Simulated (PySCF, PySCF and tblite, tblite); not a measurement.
# C₇H₇FS: telling isomers apart by computed NMR, part 2 of 4

PySCF and tblite. Atoms count from 0.

### Step 6. GFN2-xTB relaxation, isomer B, conformer 1

The job: settings as JSON, then the geometry in Å.

```
{"job": {"xc": "GFN2-xTB", "basis": "xTB", "kind": "relax"}, "charge": 0, "multiplicity": 1}
C      2.878400    -0.372600    -0.036700
S      1.878900     0.399400     1.270100
C      0.258100     0.245900     0.583100
C     -0.558200     1.400600     0.497500
C     -1.850600     1.319100    -0.015900
C     -2.350400     0.099300    -0.476500
C     -1.547300    -1.031900    -0.388700
F     -2.022800    -2.206400    -0.805100
C     -0.255800    -0.977100     0.141100
H      2.658300     0.105500    -0.993600
H      3.927800    -0.241000     0.192300
H      2.660600    -1.444000    -0.104200
H     -0.188500     2.353400     0.869800
H     -2.460800     2.214200    -0.082000
H     -3.349800     0.032400    -0.883900
H      0.314700    -1.887800     0.221200
```

Log:

```text
step      E/eV     max force
  0    -721.47617    1.294
  1    -721.51343    0.365
  2    -721.52113    0.197
  3    -721.52642    0.150
  4    -721.52836    0.116
  5    -721.52992    0.102
  6    -721.53089    0.086
  7    -721.53211    0.084
  8    -721.53292    0.071
  9    -721.53331    0.038
 10    -721.53331    0.038
 11    -721.53343    0.035
 12    -721.53370    0.036
 13    -721.53379    0.033
 14    -721.53400    0.034
 15    -721.53416    0.046
 16    -721.53444    0.058
 17    -721.53488    0.074
 18    -721.53553    0.090
 19    -721.53632    0.076
 20    -721.53723    0.090
 21    -721.53825    0.107
 22    -721.53937    0.087
 23    -721.54056    0.111
 24    -721.54183    0.091
 25    -721.54327    0.116
 26    -721.54492    0.141
 27    -721.54657    0.108
 28    -721.54799    0.089
 29    -721.54946    0.110
 30    -721.55101    0.192
 31    -721.55339    0.172
 32    -721.55613    0.128
 33    -721.55857    0.100
 34    -721.55983    0.125
 35    -721.56267    0.130
 36    -721.56439    0.105
 37    -721.56548    0.130
 38    -721.56718    0.104
 39    -721.56920    0.125
 40    -721.57310    0.130
 41    -721.57682    0.129
 42    -721.57934    0.125
 43    -721.58142    0.108
 44    -721.58376    0.119
 45    -721.58620    0.133
 46    -721.58824    0.116
 47    -721.58982    0.104
 48    -721.59111    0.102
 49    -721.59292    0.090
 50    -721.59444    0.091
 51    -721.59560    0.084
 52    -721.59643    0.077
 53    -721.59728    0.072
 54    -721.59812    0.079
 55    -721.59885    0.057
 56    -721.59937    0.072
 57    -721.59984    0.067
 58    -721.60024    0.041
 59    -721.60056    0.035
 60    -721.60069    0.026
 61    -721.60084    0.024
 62    -721.60095    0.024
 63    -721.60105    0.022
 64    -721.60115    0.022
 65    -721.60128    0.024
 66    -721.60141    0.025
 67    -721.60151    0.022
 68    -721.60160    0.022
 69    -721.60169    0.024
 70    -721.60183    0.028
 71    -721.60201    0.037
 72    -721.60223    0.039
 73    -721.60245    0.044
 74    -721.60269    0.045
 75    -721.60294    0.037
 76    -721.60316    0.031
 77    -721.60332    0.035
 78    -721.60345    0.034
 79    -721.60360    0.025
 80    -721.60376    0.030
 81    -721.60390    0.030
 82    -721.60401    0.028
 83    -721.60414    0.033
 84    -721.60433    0.035
 85    -721.60456    0.036
 86    -721.60478    0.031
 87    -721.60494    0.032
 88    -721.60508    0.022
 89    -721.60523    0.028
 90    -721.60540    0.031
 91    -721.60551    0.025
 92    -721.60558    0.016
 93    -721.60562    0.015
 94    -721.60565    0.011
 95    -721.60566    0.011
 96    -721.60568    0.011
 97    -721.60570    0.020
 98    -721.60574    0.021
 99    -721.60577    0.015
100    -721.60580    0.011
101    -721.60581    0.011
102    -721.60582    0.012
103    -721.60584    0.011
104    -721.60585    0.007
105    -721.60586    0.006
106    -721.60586    0.004
107    -721.60586    0.004
```

Relaxing gained 0.130 eV and moved the atoms by 0.53 Å on average (rms).

GFN2-xTB relaxation, isomer B, conformer 2:

The job: settings as JSON, then the geometry in Å.

```
{"job": {"xc": "GFN2-xTB", "basis": "xTB", "kind": "relax"}, "charge": 0, "multiplicity": 1}
C      2.891500     0.005700     0.176700
S      1.807000    -1.432800    -0.053300
C      0.226200    -0.642600    -0.068100
C     -0.092800     0.356700    -1.023600
C     -1.355200     0.949300    -1.017700
C     -2.320400     0.560200    -0.098300
C     -2.007700    -0.427000     0.825900
F     -2.929900    -0.803900     1.723100
C     -0.751500    -1.038900     0.849100
H      2.852000     0.651900    -0.700400
H      2.574500     0.579700     1.055800
H      3.908400    -0.333100     0.326000
H      0.635300     0.652200    -1.750000
H     -1.582200     1.715900    -1.763800
H     -3.304200     1.023900    -0.087600
H     -0.558600    -1.808300     1.594900
```

Log:

```text
step      E/eV     max force
  0    -721.45979    1.355
  1    -721.49840    0.374
  2    -721.50721    0.216
  3    -721.51319    0.182
  4    -721.51546    0.109
  5    -721.51681    0.101
  6    -721.51782    0.089
  7    -721.51884    0.091
  8    -721.51953    0.064
  9    -721.51986    0.045
 10    -721.52003    0.035
 11    -721.52003    0.035
 12    -721.52011    0.032
 13    -721.52031    0.030
 14    -721.52038    0.033
 15    -721.52052    0.033
 16    -721.52065    0.038
 17    -721.52088    0.047
 18    -721.52115    0.057
 19    -721.52152    0.066
 20    -721.52202    0.065
 21    -721.52275    0.078
 22    -721.52365    0.093
 23    -721.52453    0.086
 24    -721.52524    0.074
 25    -721.52589    0.068
 26    -721.52665    0.079
 27    -721.52739    0.074
 28    -721.52795    0.063
 29    -721.52845    0.061
 30    -721.52909    0.076
 31    -721.53005    0.111
 32    -721.53126    0.105
 33    -721.53236    0.091
 34    -721.53318    0.063
 35    -721.53379    0.071
 36    -721.53439    0.081
 37    -721.53507    0.069
 38    -721.53598    0.071
 39    -721.53674    0.092
 40    -721.53816    0.136
 41    -721.53988    0.130
 42    -721.54152    0.101
 43    -721.54287    0.099
 44    -721.54426    0.102
 45    -721.54637    0.163
 46    -721.54721    0.335
 47    -721.55195    0.155
 48    -721.55519    0.127
 49    -721.55968    0.280
 50    -721.56223    0.142
 51    -721.56525    0.125
 52    -721.56609    0.525
 53    -721.57339    0.108
 54    -721.57581    0.085
 55    -721.57648    0.292
 56    -721.57894    0.104
 57    -721.58013    0.084
 58    -721.58421    0.085
 59    -721.58555    0.089
 60    -721.58748    0.074
 61    -721.58848    0.048
 62    -721.58900    0.043
 63    -721.58926    0.048
 64    -721.58943    0.036
 65    -721.58956    0.025
 66    -721.58972    0.021
 67    -721.58980    0.029
 68    -721.58988    0.023
 69    -721.58994    0.023
 70    -721.58999    0.017
 71    -721.59006    0.022
 72    -721.59015    0.021
 73    -721.59024    0.021
 74    -721.59034    0.021
 75    -721.59044    0.020
 76    -721.59054    0.022
 77    -721.59063    0.023
 78    -721.59071    0.020
 79    -721.59079    0.020
 80    -721.59087    0.023
 81    -721.59094    0.025
 82    -721.59099    0.027
 83    -721.59105    0.026
 84    -721.59112    0.024
 85    -721.59121    0.023
 86    -721.59132    0.022
 87    -721.59140    0.020
 88    -721.59146    0.018
 89    -721.59152    0.022
 90    -721.59160    0.027
 91    -721.59170    0.027
 92    -721.59181    0.029
 93    -721.59191    0.026
 94    -721.59203    0.023
 95    -721.59216    0.029
 96    -721.59229    0.028
 97    -721.59240    0.020
 98    -721.59249    0.021
 99    -721.59257    0.018
100    -721.59266    0.024
101    -721.59273    0.019
102    -721.59279    0.027
103    -721.59284    0.016
104    -721.59287    0.010
105    -721.59288    0.007
106    -721.59288    0.005
107    -721.59289    0.005
108    -721.59289    0.004
```

Relaxing gained 0.133 eV and moved the atoms by 0.58 Å on average (rms).

### Step 7. Shieldings, isomer B, conformer 1: KT2/pcSseg-1 in methanol

The job: settings as JSON, then the geometry in Å.

```
{"job": {"xc": "KT2", "basis": "pcSseg-1", "solvent": "methanol", "kind": "nmr", "pop": false}, "charge": 0, "multiplicity": 1}
C      2.880406    -0.622233     0.165702
S      1.967074     0.877195     0.627198
C      0.292042     0.492831     0.235167
C     -0.650709     1.488073     0.492053
C     -1.985306     1.273705     0.216547
C     -2.410688     0.067504    -0.319447
C     -1.460717    -0.903890    -0.565567
F     -1.848780    -2.087957    -1.086864
C     -0.115681    -0.720332    -0.300660
H      2.770876    -0.811333    -0.898084
H      3.920153    -0.412547     0.396709
H      2.534811    -1.464804     0.757342
H     -0.317520     2.425633     0.909078
H     -2.705556     2.050881     0.420326
H     -3.447876    -0.121682    -0.542362
H      0.569874    -1.522100    -0.518549
```

Log:

```text
coarse grid: 14656 points
cycle   1  E = -778.0615172873  dE =  1.268e+00  |g| = 6.747e-01  |ddm| = 4.103e+00
cycle   2  E = -777.9531793615  dE =  1.083e-01  |g| = 1.026e+00  |ddm| = 1.600e+00
cycle   3  E = -778.1470535815  dE = -1.939e-01  |g| = 1.548e-01  |ddm| = 1.044e+00
cycle   4  E = -778.1523108390  dE = -5.257e-03  |g| = 4.487e-02  |ddm| = 1.861e-01
cycle   5  E = -778.1527874169  dE = -4.766e-04  |g| = 1.736e-02  |ddm| = 6.524e-02
cycle   6  E = -778.1528677457  dE = -8.033e-05  |g| = 3.774e-03  |ddm| = 2.343e-02
cycle   7  E = -778.1528709228  dE = -3.177e-06  |g| = 1.690e-03  |ddm| = 5.670e-03
final grid: 139416 points
cycle   8  E = -778.2257869776  dE = -2.237e-04  |g| = 2.960e-02  |ddm| = 1.368e-01
cycle   9  E = -778.2254011633  dE =  3.858e-04  |g| = 5.457e-02  |ddm| = 7.752e-02
cycle  10  E = -778.2259354857  dE = -5.343e-04  |g| = 3.332e-03  |ddm| = 5.530e-02
cycle  11  E = -778.2259369884  dE = -1.503e-06  |g| = 1.512e-03  |ddm| = 4.036e-03
cycle  12  E = -778.2259376061  dE = -6.177e-07  |g| = 2.848e-04  |ddm| = 1.588e-03
cycle  13  E = -778.2259376262  dE = -2.010e-08  |g| = 1.130e-04  |ddm| = 3.993e-04
cycle  14  E = -778.2259376295  dE = -3.325e-09  |g| = 2.109e-05  |ddm| = 1.292e-04
cycle  15  E = -778.2259376296  dE = -7.822e-11  |g| = 1.172e-05  |ddm| = 2.932e-05
converged SCF energy = -778.2259376296

GIAO shielding tensors (ppm)
atom      isotropic    diamagn.    paramagn.     s11        s22        s33       span
  0 C      167.423     252.737     -85.314    158.124    160.466    183.680     25.556
  1 S      489.307    1059.926    -570.619    350.179    410.327    707.414    357.235
  2 C       45.290     263.156    -217.865    -27.448     17.947    145.371    172.819
  3 C       69.177     250.668    -181.491    -22.159     64.950    164.740    186.899
  4 C       61.016     255.282    -194.265    -35.138     47.042    171.145    206.283
  5 C       80.079     257.632    -177.553      7.540     67.022    165.675    158.135
  6 C       20.757     251.920    -231.163    -53.020     38.174     77.116    130.137
  7 F      275.197     477.743    -202.546    203.287    294.427    327.878    124.591
  8 C       81.429     255.569    -174.140      6.306     70.021    167.959    161.653
  9 H       28.964      30.881      -1.916     24.443     26.415     36.035     11.592
 10 H       29.057      27.203       1.854     23.810     26.351     37.010     13.200
 11 H       28.962      30.879      -1.917     24.440     26.412     36.034     11.595
 12 H       24.529      31.982      -7.453     20.237     24.279     29.070      8.833
 13 H       24.217      29.464      -5.248     20.679     25.782     26.189      5.509
 14 H       24.759      29.181      -4.422     21.309     26.007     26.961      5.651
 15 H       24.846      34.369      -9.522     19.839     23.898     30.803     10.964
```

Run time: 63 s. Hardware: 1 thread of Intel Xeon at 2.70GHz, shared host; peak memory 0.84 GiB.

In short: HOMO -5.32 eV, LUMO -1.29 eV; dipole 1.24 D.

### Step 8. Single-point energy, isomer B, conformer 1: B3LYP/def2-SVP in methanol

Changed since step 7:

```diff
@@ -1,2 +1,2 @@
-{"job": {"xc": "KT2", "basis": "pcSseg-1", "solvent": "methanol", "kind": "nmr", "pop": false}, "charge": 0, "multiplicity": 1}
+{"job": {"xc": "B3LYP", "basis": "def2-SVP", "solvent": "methanol", "kind": "sp"}, "charge": 0, "multiplicity": 1}
 C      2.880406    -0.622233     0.165702
```

Log:

```text
coarse grid: 14656 points
cycle   1  E = -768.4463045836  dE =  1.357e+00  |g| = 5.447e-01  |ddm| = 5.242e+00
cycle   2  E = -768.4119313060  dE =  3.437e-02  |g| = 7.042e-01  |ddm| = 1.286e+00
cycle   3  E = -768.5071537952  dE = -9.522e-02  |g| = 8.511e-02  |ddm| = 7.033e-01
cycle   4  E = -768.5087649379  dE = -1.611e-03  |g| = 3.143e-02  |ddm| = 1.199e-01
cycle   5  E = -768.5090044856  dE = -2.395e-04  |g| = 1.022e-02  |ddm| = 4.431e-02
cycle   6  E = -768.5090319633  dE = -2.748e-05  |g| = 2.140e-03  |ddm| = 1.534e-02
cycle   7  E = -768.5090330431  dE = -1.080e-06  |g| = 6.214e-04  |ddm| = 2.972e-03
final grid: 139416 points
cycle   8  E = -768.6113880700  dE = -4.439e-05  |g| = 6.841e-03  |ddm| = 5.544e-02
cycle   9  E = -768.6113796066  dE =  8.463e-06  |g| = 9.470e-03  |ddm| = 1.654e-02
cycle  10  E = -768.6113993880  dE = -1.978e-05  |g| = 8.463e-04  |ddm| = 9.972e-03
cycle  11  E = -768.6113995206  dE = -1.327e-07  |g| = 1.609e-04  |ddm| = 1.066e-03
cycle  12  E = -768.6113995252  dE = -4.584e-09  |g| = 6.619e-05  |ddm| = 2.638e-04
cycle  13  E = -768.6113995263  dE = -1.100e-09  |g| = 1.678e-05  |ddm| = 1.011e-04
cycle  14  E = -768.6113995264  dE = -6.594e-11  |g| = 6.798e-06  |ddm| = 2.671e-05
converged SCF energy = -768.6113995264
```

It took 28 s on 1 thread of Intel Xeon at 2.70GHz, shared host; peak memory 0.68 GiB.

In short: HOMO -5.90 eV, LUMO -0.42 eV; dipole 1.14 D.

### Step 9. Shieldings, isomer B, conformer 2: KT2/pcSseg-1 in methanol

The job: settings as JSON, then the geometry in Å.

```
{"job": {"xc": "KT2", "basis": "pcSseg-1", "solvent": "methanol", "kind": "nmr", "pop": false}, "charge": 0, "multiplicity": 1}
C      2.961208    -0.054093    -0.168908
S      1.796290    -1.087465     0.764761
C      0.212117    -0.436872     0.343603
C      0.008090     0.628744    -0.523873
C     -1.278396     1.065889    -0.790334
C     -2.374546     0.458720    -0.205488
C     -2.148724    -0.601846     0.655885
F     -3.204110    -1.208677     1.236602
C     -0.880862    -1.060682     0.941137
H      2.781519    -0.159852    -1.234714
H      2.876993     0.981148     0.148129
H      3.947852    -0.434673     0.076691
H      0.838239     1.125430    -0.998465
H     -1.424676     1.894225    -1.466911
H     -3.380986     0.788847    -0.404676
H     -0.737608    -1.889899     1.615151
```

Log:

```text
coarse grid: 14656 points
cycle   1  E = -778.0606707980  dE =  1.268e+00  |g| = 6.738e-01  |ddm| = 4.099e+00
cycle   2  E = -777.9523905905  dE =  1.083e-01  |g| = 1.025e+00  |ddm| = 1.581e+00
cycle   3  E = -778.1455579447  dE = -1.932e-01  |g| = 1.591e-01  |ddm| = 1.037e+00
cycle   4  E = -778.1512054482  dE = -5.648e-03  |g| = 4.592e-02  |ddm| = 1.952e-01
cycle   5  E = -778.1517196731  dE = -5.142e-04  |g| = 1.707e-02  |ddm| = 6.193e-02
cycle   6  E = -778.1517958337  dE = -7.616e-05  |g| = 3.730e-03  |ddm| = 2.208e-02
cycle   7  E = -778.1517988440  dE = -3.010e-06  |g| = 1.709e-03  |ddm| = 5.919e-03
final grid: 139416 points
cycle   8  E = -778.2254486263  dE = -2.314e-04  |g| = 2.891e-02  |ddm| = 1.359e-01
cycle   9  E = -778.2250868444  dE =  3.618e-04  |g| = 5.294e-02  |ddm| = 7.393e-02
cycle  10  E = -778.2255905904  dE = -5.037e-04  |g| = 3.285e-03  |ddm| = 5.283e-02
cycle  11  E = -778.2255919351  dE = -1.345e-06  |g| = 1.523e-03  |ddm| = 4.036e-03
cycle  12  E = -778.2255925528  dE = -6.176e-07  |g| = 3.106e-04  |ddm| = 1.667e-03
cycle  13  E = -778.2255925777  dE = -2.493e-08  |g| = 1.163e-04  |ddm| = 4.252e-04
cycle  14  E = -778.2255925811  dE = -3.398e-09  |g| = 2.547e-05  |ddm| = 1.317e-04
cycle  15  E = -778.2255925812  dE = -1.321e-10  |g| = 1.238e-05  |ddm| = 3.398e-05
converged SCF energy = -778.2255925812

GIAO shielding tensors (ppm)
atom      isotropic    diamagn.    paramagn.     s11        s22        s33       span
  0 C      167.069     252.713     -85.644    157.663    159.969    183.576     25.913
  1 S      486.984    1059.966    -572.982    350.389    400.744    709.818    359.430
  2 C       45.527     263.589    -218.063    -27.301     18.459    145.422    172.723
  3 C       73.584     253.371    -179.787    -20.633     61.684    179.701    200.333
  4 C       59.692     255.059    -195.367    -38.763     46.209    171.629    210.392
  5 C       79.389     257.272    -177.883      6.029     66.388    165.749    159.720
  6 C       22.438     255.391    -232.953    -48.934     37.428     78.821    127.756
  7 F      278.542     477.689    -199.147    207.603    295.128    332.894    125.291
  8 C       78.199     252.993    -174.793      7.052     72.703    154.843    147.792
  9 H       28.917      31.025      -2.107     24.303     26.397     36.051     11.748
 10 H       28.924      31.037      -2.113     24.315     26.411     36.048     11.733
 11 H       29.073      27.297       1.776     23.885     26.355     36.979     13.094
 12 H       24.823      35.172     -10.349     19.947     24.213     30.309     10.362
 13 H       24.121      30.885      -6.764     20.500     25.273     26.589      6.089
 14 H       24.729      28.968      -4.239     21.319     26.014     26.854      5.535
 15 H       24.538      30.986      -6.448     20.032     24.231     29.352      9.320
```

Wall time 44 s (1 thread of Intel Xeon at 2.70GHz, shared host); peak memory 0.84 GiB.

This run: HOMO -5.33 eV, LUMO -1.36 eV; dipole 3.75 D.

### Step 10. Single-point energy, isomer B, conformer 2: B3LYP/def2-SVP in methanol

Changed since step 9:

```diff
@@ -1,2 +1,2 @@
-{"job": {"xc": "KT2", "basis": "pcSseg-1", "solvent": "methanol", "kind": "nmr", "pop": false}, "charge": 0, "multiplicity": 1}
+{"job": {"xc": "B3LYP", "basis": "def2-SVP", "solvent": "methanol", "kind": "sp"}, "charge": 0, "multiplicity": 1}
 C      2.961208    -0.054093    -0.168908
```

Log:

```text
coarse grid: 14656 points
cycle   1  E = -768.4458484415  dE =  1.357e+00  |g| = 5.442e-01  |ddm| = 5.239e+00
cycle   2  E = -768.4118743172  dE =  3.397e-02  |g| = 7.021e-01  |ddm| = 1.268e+00
cycle   3  E = -768.5064556304  dE = -9.458e-02  |g| = 8.630e-02  |ddm| = 6.903e-01
cycle   4  E = -768.5081198043  dE = -1.664e-03  |g| = 3.208e-02  |ddm| = 1.241e-01
cycle   5  E = -768.5083731101  dE = -2.533e-04  |g| = 1.005e-02  |ddm| = 4.329e-02
cycle   6  E = -768.5083990977  dE = -2.599e-05  |g| = 2.079e-03  |ddm| = 1.404e-02
cycle   7  E = -768.5084001049  dE = -1.007e-06  |g| = 6.305e-04  |ddm| = 3.130e-03
final grid: 139416 points
cycle   8  E = -768.6111104135  dE = -4.061e-05  |g| = 6.948e-03  |ddm| = 5.720e-02
cycle   9  E = -768.6111012113  dE =  9.202e-06  |g| = 9.737e-03  |ddm| = 1.658e-02
cycle  10  E = -768.6111218742  dE = -2.066e-05  |g| = 7.899e-04  |ddm| = 1.019e-02
cycle  11  E = -768.6111219937  dE = -1.195e-07  |g| = 1.494e-04  |ddm| = 1.002e-03
cycle  12  E = -768.6111219977  dE = -4.012e-09  |g| = 6.154e-05  |ddm| = 2.457e-04
cycle  13  E = -768.6111219987  dE = -9.759e-10  |g| = 1.467e-05  |ddm| = 9.662e-05
converged SCF energy = -768.6111219987
```

Wall time 18 s (1 thread of Intel Xeon at 2.70GHz, shared host); peak memory 0.68 GiB.

Key values: HOMO -5.91 eV, LUMO -0.48 eV; dipole 3.59 D.

[end of part 2 of 4]
